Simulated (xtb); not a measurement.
**[CH5B4]− ([closo-2-CB4 (H on C)]-) at GFN0-xTB**

What is the vertical singlet–triplet gap of [CH5B4]− ([closo-2-CB4 (H on C)]-) at GFN0-xTB? 

Program for the calculation: xtb 6.7.1.

4 further runs of the same task are left out: 4 set aside as unsound or not needed.

### Step 1. The system as given

[CH5B4]− has 10 atoms, charge -1, and is taken as a singlet. The coordinates come from a GFN2-xTB relaxation.

Bond lengths: C1–B3 1.561 Å, B2–B3 1.635 Å, C1–B4 1.562 Å, B2–B4 1.634 Å, B3–B5 1.636 Å, B4–B5 1.635 Å, C1–H6 1.094 Å, B2–H7 1.195 Å, B3–H8 1.204 Å, B4–H9 1.204 Å, B5–H10 1.195 Å. Some angles: C1–B3–B2 65.4°, C1–B3–B5 65.4°, B2–B3–B5 69.0°, B3–C1–B4 105.7°, B3–B2–B4 99.2°, C1–B4–B2 65.4°, C1–B4–B5 65.4°, B2–B4–B5 69.1°, B3–B5–B4 99.1°, C1–B3–H8 129.8°.

### Step 2. Energy and forces at GFN0-xTB

Input file coord:

```
$coord angs
     0.1024000     0.5521600     0.6683600  C
     0.6603800    -0.8601700    -0.1556000  B
     0.7446500     0.6605400    -0.7499000  B
    -0.7610000    -0.7496000     0.6429400  B
    -0.7995100     0.1207100    -0.7403400  B
     0.2299000     1.2423200     1.5070300  H
     1.5081200    -1.7004500    -0.0928800  H
     1.4874000     1.4962500    -1.1971700  H
    -1.4369700    -1.2407100     1.5098300  H
    -1.7353600     0.4789500    -1.3922600  H
$end
```

Command:

```
$ xtb coord --grad --gfn 0 -c -1 --uhf 0 | tee coord.out
```

Log:

```text
* xtb version 6.7.1
[...]
          :  # basis functions                  30          :
[...]
          :  # electrons                        22          :
[...]
 Zeroth order Hamiltonian       ...        0 min,  0.000 sec ( 11.148%)
[...]
         ::                     SUMMARY                     ::
         :::::::::::::::::::::::::::::::::::::::::::::::::::::
         :: total energy             -11.305195483657 Eh    ::
         :: gradient norm              0.057941936449 Eh/a0 ::
         :: HOMO-LUMO gap              2.999960988064 eV    ::
         ::.................................................::
         :: H0 energy                -10.289161834459 Eh    ::
         :: repulsion energy           0.168534023961 Eh    ::
         :: electrostat energy        -1.135616093524 Eh    ::
         :: -> Gsolv                   0.000000000000 Eh    ::
         ::    -> Gsasa                0.000000000000 Eh    ::
         ::    -> Gshift               0.000000000000 Eh    ::
         :: dispersion energy         -0.002618674409 Eh    ::
         :: short-range corr.         -0.046332905226 Eh    ::
         :: add. restraining           0.000000000000 Eh    ::
         :: total charge              -1.000000000000 e     ::
         :::::::::::::::::::::::::::::::::::::::::::::::::::::
[...]
        11        2.0000           -0.3464399              -9.4271 (HOMO)
        12                         -0.2361934              -6.4271 (LUMO)
[...]
     #   Z          covCN         q      C6AA      α(0)
     1   6 C        4.435     0.158    20.155     6.456
     2   5 B        4.548    -0.218    40.096    10.100
     3   5 B        3.769    -0.184    39.064     9.977
     4   5 B        3.769    -0.183    39.059     9.976
     5   5 B        4.548    -0.219    40.099    10.100
     6   1 H        0.924    -0.147     7.534     4.293
     7   1 H        0.929    -0.037     3.797     3.047
     8   1 H        0.924    -0.066     4.513     3.322
     9   1 H        0.925    -0.066     4.511     3.322
    10   1 H        0.929    -0.038     3.798     3.048
[...]
          | TOTAL ENERGY              -11.305195483657 Eh   |
          | GRADIENT NORM               0.057941936449 Eh/α |
          | HOMO-LUMO GAP               2.999960988064 eV   |
           -------------------------------------------------
[...]
```

Standard error:

```text
normal termination of xtb
```

Run time: 0.025 s. Hardware: 1 thread of Intel Xeon Platinum 8488C (Sapphire Rapids), shared host.

### Step 3. The triplet

coord is that of step 2.

Command:

```
$ xtb coord --gfn 0 --chrg -1 -u 2 --grad | tee coord.out
```

Log:

```text
* xtb version 6.7.1
[...]
          :  # basis functions                  30          :
[...]
          :  # electrons                        22          :
[...]
 Zeroth order Hamiltonian       ...        0 min,  0.000 sec ( 11.157%)
[...]
         ::                     SUMMARY                     ::
         :::::::::::::::::::::::::::::::::::::::::::::::::::::
         :: total energy             -11.194948948776 Eh    ::
         :: gradient norm              0.143308601461 Eh/a0 ::
         :: HOMO-LUMO gap              1.320119526824 eV    ::
         ::.................................................::
         :: H0 energy                -10.178915299578 Eh    ::
         :: repulsion energy           0.168534023961 Eh    ::
         :: electrostat energy        -1.135616093524 Eh    ::
         :: -> Gsolv                   0.000000000000 Eh    ::
         ::    -> Gsasa                0.000000000000 Eh    ::
         ::    -> Gshift               0.000000000000 Eh    ::
         :: dispersion energy         -0.002618674409 Eh    ::
         :: short-range corr.         -0.046332905226 Eh    ::
         :: add. restraining           0.000000000000 Eh    ::
         :: total charge              -1.000000000000 e     ::
         :::::::::::::::::::::::::::::::::::::::::::::::::::::
[...]
        12        1.0000           -0.2361934              -6.4271 (HOMO)
        13                         -0.1876799              -5.1070 (LUMO)
[...]
     #   Z          covCN         q      C6AA      α(0)
     1   6 C        4.435     0.158    20.155     6.456
     2   5 B        4.548    -0.218    40.096    10.100
     3   5 B        3.769    -0.184    39.064     9.977
     4   5 B        3.769    -0.183    39.059     9.976
     5   5 B        4.548    -0.219    40.099    10.100
     6   1 H        0.924    -0.147     7.534     4.293
     7   1 H        0.929    -0.037     3.797     3.047
     8   1 H        0.924    -0.066     4.513     3.322
     9   1 H        0.925    -0.066     4.511     3.322
    10   1 H        0.929    -0.038     3.798     3.048
[...]
          | TOTAL ENERGY              -11.194948948776 Eh   |
          | GRADIENT NORM               0.143308601461 Eh/α |
          | HOMO-LUMO GAP               1.320119526824 eV   |
           -------------------------------------------------
[...]
```

Standard error:

```text
normal termination of xtb
```

It took 0.025 s on 1 thread of Intel Xeon Platinum 8488C (Sapphire Rapids), shared host.

### Step 4. Summary of results

At GFN0-xTB:

```
                                        quantity         value
                           singlet: total energy  -11.30520 Eh
                            singlet: HOMO energy      -9.43 eV
                            singlet: LUMO energy      -6.43 eV
                          singlet: HOMO–LUMO gap       3.00 eV
                      singlet: dispersion energy  -6.88 kJ/mol
               singlet: largest force on an atom    2.386 eV/Å
         singlet: mean polarisability (D4 model)    63.6 bohr³
                           triplet: total energy  -11.19495 Eh
            triplet: HOMO energy (partly filled)      -6.43 eV
                            triplet: LUMO energy      -5.11 eV
                      triplet: dispersion energy  -6.88 kJ/mol
               triplet: largest force on an atom    5.983 eV/Å
         triplet: mean polarisability (D4 model)    63.6 bohr³
vertical energy of the triplet above the singlet      3.000 eV
```

**Reading.** The method runs without spin polarisation, so open shells lack the exchange term that lowers high spin: such gaps come out too high and can have the wrong sign. The largest force (singlet) is 2.39 eV/Å: the shape isn't a stationary point for this species at this level. At this shape the triplet lies 3.00 eV (69 kcal/mol) above the singlet.
